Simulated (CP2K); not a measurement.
# PM3 (irac yes) run of Si2H3BrO (SMILES [SiH3]O[Si]Br)

Aim: energy and gradient of Si2H3BrO. 

The calculation is run with CP2K 2026.2.

3 further runs of the same task are left out: 1 that didn't finish, 2 set aside as unsound or not needed.

## 1. Starting point

The species is Si2H3BrO (7 atoms), meant as a singlet with charge 0. SMILES: `[SiH3]O[Si]Br`. Geometry: relaxed at PBE0-D4/def2-TZVP. This is one conformer, not always the lowest.

Bond lengths: Si1–O2 1.663 Å, O2–Si3 1.626 Å, Si3–Br4 2.293 Å, Si1–H5 1.482 Å, Si1–H6 1.482 Å, Si1–H7 1.481 Å. Angles: Si1–O2–Si3 144.1°, O2–Si3–Br4 101.7°, O2–Si1–H5 109.6°, O2–Si1–H6 109.5°, O2–Si1–H7 106.8°, H5–Si1–H6 110.5°, H5–Si1–H7 110.2°, H6–Si1–H7 110.2°.

## 2. Energy and forces at PM3 (irac yes)

run.inp

```
&GLOBAL
 PROJECT_NAME run
 RUN_TYPE ENERGY_FORCE
 PRINT_LEVEL MEDIUM
&END
&FORCE_EVAL
 METHOD QUICKSTEP
 &DFT
  CHARGE 0
  MULTIPLICITY 1
  &QS
   METHOD PM3
   EPS_DEFAULT 1.0E-10
   &SE
    &COULOMB
     CUTOFF [angstrom] 50
     RC_RANGE [angstrom] 0
    &END
    &EXCHANGE
     CUTOFF [angstrom] 50
     RC_RANGE [angstrom] 0
    &END
   &END
  &END
  &POISSON
   PERIODIC NONE
   POISSON_SOLVER ANALYTIC
  &END
  &SCF
   SCF_GUESS ATOMIC
   EPS_SCF 1.0E-06
   MAX_SCF 25
   &OT ON
    MINIMIZER DIIS
    PRECONDITIONER FULL_SINGLE
    ALGORITHM IRAC
   &END
   &OUTER_SCF
    EPS_SCF 1.0E-06
    MAX_SCF 3
   &END
  &END
  &PRINT
   &MOMENTS
    PERIODIC F
    REFERENCE COM
    MAX_MOMENT 1
   &END
   &MO_CUBES
    NLUMO 1
    NHOMO -1
    WRITE_CUBE F
   &END
   &HIRSHFELD OFF
   &END
  &END
 &END
 &SUBSYS
  &CELL
   ABC [angstrom] 18.9 20.1 18.2
   PERIODIC NONE
  &END
  &COORD
   Si     9.864450    11.126500     9.479800
   O     10.396550     9.604600     9.888600
   Si    10.025850     8.021700     9.841300
   Br     7.984950     8.051200     8.797200
   H      9.670750    11.207300     8.013100
   H      8.594350    11.413200    10.186900
   H     10.915050    12.078300     9.909300
  &END
 &END
 &PRINT
  &FORCES ON
  &END
 &END
&END
```

On the command line:

```sh
$ OMP_NUM_THREADS=1 cp2k.psmp run.inp > run.out
```

Output:

```text
CP2K| version string:                                       CP2K version 2026.2
 CP2K| Input file name                                                   run.inp

 GLOBAL| Basis set file name                                           BASIS_SET
 GLOBAL| Potential file name                                           POTENTIAL
 GLOBAL| Coordinate file name                                      __STD_INPUT__
 GLOBAL| Method name                                                        CP2K
 GLOBAL| Project name                                                        run
 GLOBAL| Run type                                                   ENERGY_FORCE
 GLOBAL| FFT library                                                       FFTW3
 GLOBAL| Diagonalization library                                       ScaLAPACK
 GLOBAL| Global print level                                               MEDIUM
 GLOBAL| Total number of message passing processes                             1
 GLOBAL| Number of threads for this process                                    1
 GLOBAL| CPU model name                                 Intel(R) Xeon(R) 6975P-C

 CELL| Volume [angstrom^3]:                                          6913.998000
 CELL| Vector a [angstrom]:      18.900     0.000     0.000   |a| =    18.900000
 CELL| Vector b [angstrom]:       0.000    20.100     0.000   |b| =    20.100000
 CELL| Vector c [angstrom]:       0.000     0.000    18.200   |c| =    18.200000
 CELL| Angle (b,c), alpha [degree]:                                    90.000000
 CELL| Angle (a,c), beta  [degree]:                                    90.000000
 CELL| Angle (a,b), gamma [degree]:                                    90.000000
 CELL| Numerically orthorhombic:                                             YES
 CELL| Periodicity                                                          NONE

 GENERATE|  Preliminary Number of Bonds generated:                             0
 GENERATE|  Achieved consistency in connectivity generation.

                                   2008 - 2015

 SEMIEMPIRICAL|                             Coulomb Integral cutoff/taper values
 SEMIEMPIRICAL| Cutoff [a.u.]                                             94.486
 SEMIEMPIRICAL| Taper  [a.u.]                                             94.486
 SEMIEMPIRICAL| Range  [a.u.]                                              0.000

 SEMIEMPIRICAL|                            Exchange Integral cutoff/taper values
 SEMIEMPIRICAL| Cutoff [a.u.]                                             94.486
 SEMIEMPIRICAL| Taper  [a.u.]                                             94.486
 SEMIEMPIRICAL| Range  [a.u.]                                              0.000

 ATOMIC KIND INFORMATION

  1. Atomic kind: Si                                    Number of atoms:       2

     Orbital Basis Set                                            Silicon_STO-6G

       Number of orbital shell sets:                                           2
       Number of orbital shells:                                               2
       Number of primitive Cartesian functions:                               12
       Number of Cartesian basis functions:                                    4
       Number of spherical basis functions:                                    4
       Norm type:                                                              2

     AE Potential information for                                        Silicon
       Gaussian exponent of the core charge distribution:               1.623245
       Electronic configuration (s p d ...):                       2   2   0   0

  2. Atomic kind: O                                     Number of atoms:       1

     Orbital Basis Set                                             Oxygen_STO-6G

       Number of orbital shell sets:                                           2
       Number of orbital shells:                                               2
       Number of primitive Cartesian functions:                               12
       Number of Cartesian basis functions:                                    4
       Number of spherical basis functions:                                    4
       Norm type:                                                              2

     AE Potential information for                                         Oxygen
       Gaussian exponent of the core charge distribution:               3.753049
       Electronic configuration (s p d ...):                       2   4   0   0

  3. Atomic kind: Br                                    Number of atoms:       1

     Orbital Basis Set                                            Bromine_STO-6G

       Number of orbital shell sets:                                           2
       Number of orbital shells:                                               2
       Number of primitive Cartesian functions:                               12
       Number of Cartesian basis functions:                                    4
       Number of spherical basis functions:                                    4
       Norm type:                                                              2

     AE Potential information for                                        Bromine
       Gaussian exponent of the core charge distribution:               1.538935
       Electronic configuration (s p d ...):                       2   5   0   0

  4. Atomic kind: H                                     Number of atoms:       3

     Orbital Basis Set                                           Hydrogen_STO-6G

       Number of orbital shell sets:                                           1
       Number of orbital shells:                                               1
       Number of primitive Cartesian functions:                                6
       Number of Cartesian basis functions:                                    1
       Number of spherical basis functions:                                    1
       Norm type:                                                              2

     AE Potential information for                                       Hydrogen
       Gaussian exponent of the core charge distribution:              12.500000
       Electronic configuration (s p d ...):                       1   0   0   0

 MOLECULE KIND INFORMATION

 All atoms are their own molecule, skipping detailed information

 TOTAL NUMBERS AND MAXIMUM NUMBERS

  Total number of            - Atomic kinds:                                   4
                             - Atoms:                                          7
                             - Shell sets:                                    11
                             - Shells:                                        11
                             - Primitive Cartesian functions:                 66
                             - Cartesian basis functions:                     19
                             - Spherical basis functions:                     19

  Maximum angular momentum of the orbital basis functions:                     1

 MODULE QUICKSTEP: ATOMIC COORDINATES IN ANGSTROM

   Atom Kind Element         X             Y             Z       Z(eff)     Mass
      1    1 Si   14      9.864450     11.126500      9.479800   4.0000  28.0855
      2    2 O     8     10.396550      9.604600      9.888600   6.0000  15.9994
      3    1 Si   14     10.025850      8.021700      9.841300   4.0000  28.0855
      4    3 Br   35      7.984950      8.051200      8.797200   7.0000  79.9040
      5    4 H     1      9.670750     11.207300      8.013100   1.0000   1.0079
      6    4 H     1      8.594350     11.413200     10.186900   1.0000   1.0079
      7    4 H     1     10.915050     12.078300      9.909300   1.0000   1.0079

 SCF PARAMETERS         Density guess:                                    ATOMIC
                        --------------------------------------------------------
                        max_scf:                                              25
                        max_scf_history:                                       0
                        max_diis:                                              4
                        --------------------------------------------------------
                        eps_scf:                                        1.00E-06
                        eps_scf_history:                                0.00E+00
                        eps_diis:                                       0.00E+00
                        eps_eigval:                                     1.00E-05
                        --------------------------------------------------------
                        level_shift [a.u.]:                             0.000000
                        --------------------------------------------------------
                        Outer loop SCF in use
                        No variables optimised in outer loop
                        eps_scf                                         1.00E-06
                        max_scf                                                3
                        No outer loop optimization
                        step_size                                       5.00E-01

 PW_GRID| Information for grid number                                          1
 PW_GRID| Cutoff [a.u.]                                                      1.0
 PW_GRID| spherical cutoff:                                                   NO
 PW_GRID|   Bounds   1             -9       8                Points:          18
 PW_GRID|   Bounds   2             -9       8                Points:          18
 PW_GRID|   Bounds   3             -7       7                Points:          15
 PW_GRID| Volume element (a.u.^3)   9.600         Volume (a.u.^3)     46657.9718
 PW_GRID| Grid span                                                    FULLSPACE

 POISSON| Solver                                                        ANALYTIC
 POISSON| Periodicity                                                       NONE

 Extrapolation method: initial_guess

 Number of electrons:                                                         24
 Number of occupied orbitals:                                                 12
 Number of molecular orbitals:                                                12

 Number of orbital functions:                                                 19
 Number of independent orbital functions:                                     19

 SCF WAVEFUNCTION OPTIMIZATION

  ----------------------------------- OT ---------------------------------------
  Minimizer      : DIIS                : direct inversion
                                         in the iterative subspace
                                         using   7 DIIS vectors
                                         safer DIIS on
  Preconditioner : FULL_SINGLE         : diagonalization based
  Precond_solver : DEFAULT
  stepsize       :    0.15000000                  energy_gap     :    0.20000000
  ortho_irac     : CHOL                           irac_degree    :             4
  max_irac       :            50                  eps_irac       :   0.10000E-09
  eps_irac_switch:   0.10000E-01                  eps_irac_quick_exit: 0.100E-04
  on_the_fly_loc : F
  ----------------------------------- OT ---------------------------------------

  Step     Update method      Time    Convergence         Total energy    Change
  ------------------------------------------------------------------------------
     1 OT DIIS     0.15E+00    0.0     0.36836120       -28.1292807453 -2.81E+01
     2 OT DIIS     0.15E+00    0.0     0.24134550       -29.3896857748 -1.26E+00
     3 OT DIIS     0.15E+00    0.0     0.17861912       -29.9020243299 -5.12E-01
[... 21 lines of this table left out ...]
    25 OT DIIS     0.15E+00    0.0     0.00035664       -30.8999070936 -3.75E-06

  Leaving inner SCF loop after reaching    25 steps.

  Core-core repulsion energy [eV]:                           1066.63689974130330
  Core Hamiltonian energy [eV]:                             -1392.77257451301739
  Two-electron integral energy [eV]:                        -1029.38711656784085
  Electronic energy [eV]:                                   -1907.46613279693770

  Total energy [eV]:                                         -840.82923305563452

  Atomic reference energy [eV]:                               836.59931194769126
  Heat of formation [kcal/mol]:                               -97.54430576330142

  outer SCF iter =    1 RMS gradient =   0.36E-03 energy =        -30.8999070936

  ----------------------------------- OT ---------------------------------------
  Minimizer      : DIIS                : direct inversion
                                         in the iterative subspace
                                         using   7 DIIS vectors
                                         safer DIIS on
  Preconditioner : FULL_SINGLE         : diagonalization based
  Precond_solver : DEFAULT
  stepsize       :    0.15000000                  energy_gap     :    0.20000000
  ortho_irac     : CHOL                           irac_degree    :             4
  max_irac       :            50                  eps_irac       :   0.10000E-09
  eps_irac_switch:   0.10000E-01                  eps_irac_quick_exit: 0.100E-04
  on_the_fly_loc : F
  ----------------------------------- OT ---------------------------------------

  Step     Update method      Time    Convergence         Total energy    Change
  ------------------------------------------------------------------------------
     1 OT DIIS     0.15E+00    0.0     0.00009931       -30.8999086704 -1.58E-06
     2 OT DIIS     0.15E+00    0.0     0.00009709       -30.8999087715 -1.01E-07
     3 OT DIIS     0.15E+00    0.0     0.00003744       -30.8999088561 -8.46E-08
[... 4 lines of this table left out ...]
     8 OT DIIS     0.15E+00    0.0     0.00000051       -30.8999089248 -2.58E-11

  *** SCF run converged in     8 steps ***

  Core-core repulsion energy [eV]:                           1066.63689974130330
  Core Hamiltonian energy [eV]:                             -1392.81358846481999
  Two-electron integral energy [eV]:                        -1029.30518832304551
  Electronic energy [eV]:                                   -1907.46618262634297

  Total energy [eV]:                                         -840.82928288503945

  Atomic reference energy [eV]:                               836.59931194769126
  Heat of formation [kcal/mol]:                               -97.54545485676931

  outer SCF iter =    2 RMS gradient =   0.51E-06 energy =        -30.8999089248
  outer SCF loop converged in   2 iterations or   33 steps

 POPULATION ANALYSIS

  # Atom   Element   Kind        Atomic population                    Net charge
       1      Si        1                 3.253676                      0.746324
       3      Si        1                 3.294821                      0.705179
       2      O         2                 6.558451                     -0.558451
       4      Br        3                 7.506782                     -0.506782
       5      H         4                 1.126444                     -0.126444
       6      H         4                 1.126803                     -0.126803
       7      H         4                 1.133024                     -0.133024
 # Total charge                          24.000000                     -0.000000

 SE_DIPOLE| Dipole type                                             non-periodic
 SE_DIPOLE| Moment [a.u.]          -1.24221206      -1.03123469      -0.54085803
 SE_DIPOLE| Moment [Debye]         -3.15738783      -2.62113688      -1.37472386
 SE_DIPOLE| Derivative [a.u.]       0.00000000       0.00000000       0.00000000

 *** WARNING in qs_scf_post_se.F:140 :: Printing of MO cube files not ***
 *** implemented for Semi-Empirical method.                           ***

 ENERGY| Total FORCE_EVAL ( QS ) energy [hartree]            -30.899908924793593

 FORCES| Atomic forces [hartree/bohr]
 FORCES|   Atom     x               y               z               |f|
 FORCES|      1 -1.28872940E-03  2.35430693E-03 -8.75854211E-04   2.82324373E-03
 FORCES|      2 -4.21620965E-03 -4.11148468E-02  1.53049130E-03   4.13587893E-02
 FORCES|      3  8.59739809E-03  2.49651785E-02  2.15121306E-03   2.64915668E-02
[... 4 lines of this table left out ...]
 FORCES| Sum    -3.05311332E-16 -2.22044605E-16 -9.71445147E-17
 FORCES| Total atomic force                                       3.89815178E-16

 MEMORY| Estimated peak process memory [MiB]                                 188

 -------------------------------------------------------------------------------
 ----                             MULTIGRID INFO                            ----
 -------------------------------------------------------------------------------
 total grid count     :          1806              cutoff [a.u.]            1.00

 -------------------------------------------------------------------------------
 -                                                                             -
 -                                T I M I N G                                  -
 -                                                                             -
 -------------------------------------------------------------------------------
 SUBROUTINE                       CALLS  ASD         SELF TIME        TOTAL TIME
                                MAXIMUM       AVERAGE  MAXIMUM  AVERAGE  MAXIMUM
 CP2K                                 1  1.0    0.003    0.003    0.097    0.097
 qs_forces                            1  2.0    0.000    0.000    0.089    0.089
 qs_energies                          1  3.0    0.000    0.000    0.088    0.088
 scf_env_do_scf                       1  4.0    0.000    0.000    0.085    0.085
 scf_env_do_scf_inner_loop           33  5.0    0.001    0.001    0.079    0.079
 qs_scf_new_mos                      33  6.0    0.000    0.000    0.064    0.064
 qs_scf_loop_do_ot                   33  7.0    0.000    0.000    0.064    0.064
 ot_scf_mini                         33  8.0    0.000    0.000    0.057    0.057
 dbcsr_multiply_generic             269 10.7    0.003    0.003    0.051    0.051
 qs_ot_get_orbitals_ref              33  9.0    0.000    0.000    0.029    0.029
 ot_mini                             33  9.0    0.000    0.000    0.027    0.027
 make_m2s                           538 11.7    0.002    0.002    0.025    0.025
 make_images                        538 12.7    0.004    0.004    0.016    0.016
 qs_ot_get_derivative_ref            33 10.0    0.000    0.000    0.014    0.014
 ot_diis_step                        33 10.0    0.001    0.001    0.013    0.013
 -------------------------------------------------------------------------------

 -------------------------------------------------------------------------------
```

Wall time 0.92 s (1 thread of Intel Xeon 6975P-C (Granite Rapids), shared host); peak memory 0.18 GiB.

## 3. Outcome

At PM3 (irac yes):

| quantity | value |
| --- | --- |
| total energy | -30.89991 Eh |
| dipole moment | 4.33 D |
| heat of formation at this unrelaxed shape | -97.5 kcal/mol |
| largest force on an atom | 2.127 eV/Å |

**Reading.** The largest force is 2.13 eV/Å: the shape isn't a stationary point for this species at this level.
